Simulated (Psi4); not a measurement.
**CH3FGeO (SMILES C[O][Ge][F]): BP86/pcseg-1**

Aim: the energy change on altering one bond length of CH3FGeO at BP86/pcseg-1, from 2 runs. 

Program for the calculation: Psi4 1.11.

### Step 1. The structure to begin with

CH3FGeO has 7 atoms, charge 0, and is taken as a singlet. As SMILES, `C[O][Ge][F]`. The shape is that of a PBE0-D4/def2-TZVP optimisation. This is one conformer, not always the lowest.

Bond lengths: C1–O2 1.413 Å, O2–Ge3 1.764 Å, Ge3–F4 1.768 Å, C1–H5 1.092 Å, C1–H6 1.093 Å, C1–H7 1.093 Å. Angles: C1–O2–Ge3 128.6°, O2–Ge3–F4 99.1°, O2–C1–H5 112.1°, O2–C1–H6 109.1°, O2–C1–H7 109.0°, H5–C1–H6 109.1°, H5–C1–H7 109.1°, H6–C1–H7 108.4°.

### Step 2. The energy at BP86/pcseg-1

File ch3fgeo.py:

```python
import psi4

psi4.set_memory(1600000000)
psi4.set_num_threads(1)
psi4.core.set_output_file('output.dat', False)

mol = psi4.geometry("""
0 1
C     -0.504800     0.491500     0.394900
O      0.412400     0.624200    -0.671900
Ge     1.441700    -0.610700    -1.398400
F      0.967400    -1.990600    -0.400200
H     -0.548500    -0.532200     0.773800
H     -0.208000     1.161100     1.206600
H     -1.498700     0.788500     0.049700
symmetry c1
""")

options = {'basis': 'pcseg-1', 'reference': 'rks', 'puream': True, 'scf_type': 'pk', 'dft_radial_points': 99, 'dft_spherical_points': 590}
psi4.set_options(options)

e_tot, wfn = psi4.energy('bp86', molecule=mol, return_wfn=True)
print(f'bp86 energy: {e_tot:.10f} Eh')
```

Command:

```sh
python ch3fgeo.py
```

output.dat:

```text
[...]
  Running in c1 symmetry.
[...]
  Nuclear repulsion =  275.689803420918736
[...]
  Multiplicity = 1
[...]
  Nalpha       = 29
  Nbeta        = 29
[...]
    Number of basis functions: 84
[...]
   @RKS iter   1: -2291.45666721015778   -3.23029e+00   1.32335e-02 DIIS/ADIIS
[...]
   @RKS iter  10: -2292.03587648596022   -1.61099e-08   3.71584e-07 DIIS
[...]
    Orbital Energies [Eh]
    ---------------------
    Doubly Occupied:
       1A   -397.093261     2A    -49.143004     3A    -43.783509
       4A    -43.782170     5A    -43.780940     6A    -24.243938
       7A    -18.785119     8A     -9.950942     9A     -5.988388
      10A     -4.228394    11A     -4.225790    12A     -4.220817
      13A     -1.146704    14A     -1.139017    15A     -1.135443
      16A     -1.131726    17A     -1.129490    18A     -1.038341
      19A     -0.931185    20A     -0.629340    21A     -0.492257
      22A     -0.415221    23A     -0.409827    24A     -0.408650
      25A     -0.348599    26A     -0.336650    27A     -0.284181
      28A     -0.267473    29A     -0.258456
[...]
  @RKS Final Energy: -2292.03587648596022
   => Energetics <=
    Nuclear Repulsion Energy =            275.6898034209187358
    One-Electron Energy =               -3740.0709483791497405
    Two-Electron Energy =                1277.2656566320101774
    DFT Exchange-Correlation Energy =    -104.9203881597393320
    Empirical Dispersion Energy =           0.0000000000000000
    VV10 Nonlocal Energy =                  0.0000000000000000
    Total Energy =                      -2292.0358764859602161
[...]
 Multipole Moments:
 ------------------------------------------------------------------------------------
     Multipole            Electronic (a.u.)      Nuclear  (a.u.)        Total (a.u.)
 ------------------------------------------------------------------------------------
 L = 1.  Multiply by 2.5417464519 to convert [e a0] to [Debye]
 Dipole X            :          8.9770146           -9.0828499           -0.1058353
 Dipole Y            :         -4.6556470            4.9614130            0.3057660
 Dipole Z            :         -8.4167202            8.4307046            0.0139843
 Magnitude           :                                                    0.3238665
[...]
```

On the terminal:

```text
bp86 energy: -2292.0358764860 Eh
```

Run time: 8.4 s. Hardware: 1 thread of AMD EPYC 9R45 (Zen 5), shared host; peak memory 1.1 GiB.

### Step 3. The distorted shape, same level

File ch3fgeo.py:

```python
import psi4

psi4.set_memory('1600 MB')
psi4.set_num_threads(1)
psi4.core.set_output_file('ch3fgeo.out', False)

geom = psi4.geometry("""
0 1
C     -0.688271     0.464956     0.608296
O      0.412400     0.624200    -0.671900
Ge     1.441700    -0.610700    -1.398400
F      0.967400    -1.990600    -0.400200
H     -0.731971    -0.558744     0.987196
H     -0.391471     1.134556     1.419996
H     -1.682171     0.761956     0.263096
symmetry c1
""")

psi4.set_options(dict(puream=True, scf_type='pk', dft_radial_points=99, dft_spherical_points=590))

e_tot, wfn = psi4.energy('bp86/pcseg-1', return_wfn=True)
print(f'bp86/pcseg-1 energy: {e_tot:.10f} Eh')
for k, v in sorted(psi4.core.scalar_variables().items()):
    print(f'{k:45s} {v:18.10f}')
```

Command:

```sh
python ch3fgeo.py
```

ch3fgeo.out:

```text
[...]
  Running in c1 symmetry.
[...]
  Nuclear repulsion =  267.436416531268094
[...]
  Multiplicity = 1
[...]
  Nalpha       = 29
  Nbeta        = 29
[...]
    Number of basis functions: 84
[...]
   @RKS iter   1: -2291.47124950815896   -3.49410e+00   1.26912e-02 DIIS/ADIIS
[...]
   @RKS iter  10: -2292.01334260912654   -1.51781e-08   4.16921e-07 DIIS
[...]
    Orbital Energies [Eh]
    ---------------------
    Doubly Occupied:
       1A   -397.087931     2A    -49.137618     3A    -43.778173
       4A    -43.776753     5A    -43.775576     6A    -24.237136
       7A    -18.784983     8A     -9.971925     9A     -5.982649
      10A     -4.222799    11A     -4.220008    12A     -4.215035
      13A     -1.140679    14A     -1.132981    15A     -1.129745
      16A     -1.125949    17A     -1.123534    18A     -1.031171
      19A     -0.869088    20A     -0.641130    21A     -0.471814
      22A     -0.397977    23A     -0.392935    24A     -0.389539
      25A     -0.343481    26A     -0.335468    27A     -0.283675
      28A     -0.272338    29A     -0.255126
[...]
  @RKS Final Energy: -2292.01334260912654
   => Energetics <=
    Nuclear Repulsion Energy =            267.4364165312680939
    One-Electron Energy =               -3723.9923254400850965
    Two-Electron Energy =                1269.3554972188408101
    DFT Exchange-Correlation Energy =    -104.8129309191502045
    Empirical Dispersion Energy =           0.0000000000000000
    VV10 Nonlocal Energy =                  0.0000000000000000
    Total Energy =                      -2292.0133426091265392
[...]
 Multipole Moments:
 ------------------------------------------------------------------------------------
     Multipole            Electronic (a.u.)      Nuclear  (a.u.)        Total (a.u.)
 ------------------------------------------------------------------------------------
 L = 1.  Multiply by 2.5417464519 to convert [e a0] to [Debye]
 Dipole X            :          9.4600595           -9.7656513           -0.3055919
 Dipole Y            :         -4.5787109            4.8626275            0.2839165
 Dipole Z            :         -8.9811353            9.2248742            0.2437389
 Magnitude           :                                                    0.4831187
[...]
```

The script printed:

```text
bp86/pcseg-1 energy: -2292.0133426091 Eh
CURRENT ENERGY                                  -2292.0133426091
CURRENT REFERENCE ENERGY                        -2292.0133426091
DD SOLVATION ENERGY                                 0.0000000000
DFT FUNCTIONAL TOTAL ENERGY                     -2292.0133426091
DFT TOTAL ENERGY                                -2292.0133426091
DFT VV10 ENERGY                                     0.0000000000
DFT XC ENERGY                                    -104.8129309192
GRID ELECTRONS ALPHA                               28.9999996782
GRID ELECTRONS BETA                                28.9999996782
GRID ELECTRONS TOTAL                               57.9999993564
NUCLEAR REPULSION ENERGY                          267.4364165313
ONE-ELECTRON ENERGY                             -3723.9923254401
PCM POLARIZATION ENERGY                             0.0000000000
PE ENERGY                                           0.0000000000
SCF ITERATION ENERGY                            -2292.0133426091
SCF ITERATIONS                                     10.0000000000
SCF TOTAL ENERGY                                -2292.0133426091
TWO-ELECTRON ENERGY                              1269.3554972188
XC GRID RADIAL POINTS                              99.0000000000
XC GRID SPHERICAL POINTS                          590.0000000000
XC GRID TOTAL POINTS                           387819.0000000000
```

It took 8.7 s on 1 thread of AMD EPYC 9R45 (Zen 5), shared host; peak memory 1.1 GiB.

### Step 4. Outcome

At BP86/pcseg-1:

| quantity | value |
| --- | --- |
| first shape: total energy | -2292.03588 Eh |
| first shape: dipole moment | 0.82 D |
| first shape: HOMO energy | -7.03 eV |
| first shape: LUMO energy | -2.80 eV |
| first shape: HOMO–LUMO gap | 4.24 eV |
| distorted shape: total energy | -2292.01334 Eh |
| distorted shape: dipole moment | 1.23 D |
| distorted shape: HOMO energy | -6.94 eV |
| distorted shape: LUMO energy | -2.60 eV |
| distorted shape: HOMO–LUMO gap | 4.34 eV |
| energy change with the C1–O2 bond stretched from 1.413 to 1.696 Å | 0.613 eV |

**Reading.** With the C1–O2 bond stretched from 1.413 to 1.696 Å the energy rises by 0.61 eV (14.1 kcal/mol). The first shape isn't relaxed at this level, so the change isn't measured from a minimum.
